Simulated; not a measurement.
# AlGaAs2: the cost of one run

Method: plane waves, PAW.

2 further runs of the same task are left out: 2 that didn't finish. Runs told in other sessions of the task aren't counted.

### 1 The system as given

It takes space group R-3m (No. 166, trigonal). The conventional cell has a = 3.717 Å, b = 3.717 Å, c = 18.707 Å, α = 90.00°, β = 90.00°, γ = 120.00°. Around Al (site symmetry -3m) lie 6 As at 2.63 Å. Ga (site symmetry -3m) is surrounded by 6 As at 2.68 Å. As (site symmetry 3m) is surrounded by 3 Al at 2.63 Å and 3 Ga at 2.68 Å.

As a file:

```xyz
4
Lattice="1.8584 1.0730 6.2356 -1.8584 1.0730 6.2356 0.0000 -2.1459 6.2356" Properties=species:S:1:pos:R:3 pbc="T T T"
Al    1.8584    1.0730    6.2356
Ga    0.0000    0.0000    9.3535
As    0.0000    0.0000    4.7189
As    0.0000    0.0000   13.9880
```

Cell and atoms come from an earlier r2SCAN relaxation.

### 2 PBE, anion s p, 6×6×6

input.yaml

```yaml
crystal:
  lattice:
    - [1.8584258963, 1.0729626915, 6.2356433369]
    - [-1.8584258963, 1.0729626915, 6.2356433369]
    - [0.0, -2.145925383, 6.2356433369]
  atoms:
    - { symbol: Al, position: [1.0, 0.0, 0.0] }
    - { symbol: Ga, position: [0.5, 0.5, 0.5] }
    - { symbol: As, position: [0.2522549748, 0.2522549748, 0.2522549748] }
    - { symbol: As, position: [0.7477450252, 0.7477450252, 0.7477450252] }
kpoints:
  mp_grid: { grid: [6, 6, 6] }
  band_path:
    path:
      - [[0.0, 0.0, 0.0], [0.5, 0.5, 0.5], [0.8135947740684, 0.1864052259316, 0.5]]
      - [[0.5, -0.1864052259316, 0.1864052259316], [0.5, -5.376202625058e-17, -1.842252978987e-17], [0.0, 0.0, 0.0], [0.3432026129658, -0.3432026129658, -7.575652994982e-18]]
      - [[0.6567973870342, 3.383393334167e-17, 0.3432026129658], [0.5, -3.684505957974e-17, 0.5], [0.0, 0.0, 0.0]]
    npoints: 10
hamiltonian:
  xc: pbe
scf:
  occupations: { method: fermi_dirac, width: 0.02 }
  n_extra_bands: 6
output:
  forces: false
  stress: false
  eigenvalues: true
  wannier:
    kmesh: [6, 6, 6]
    projections: [{ species: As, l: s, shell: 4 }, { species: As, l: p, shell: 4 }]
    minimise: true
    write_hr: true
    conv_tol: 1.0e-08
    max_iter: 3000
```

On the command line:

```sh
$ dft run input.yaml --threads 4 --pin off --max-ram 3686MiB --backend cpu --events-out ev --progress --plain --runs-dir out
```

What time and memory should one allow on 4 threads of Arm Neoverse V1, shared host?

About 7.1 s, with a peak of 0.5 GiB.
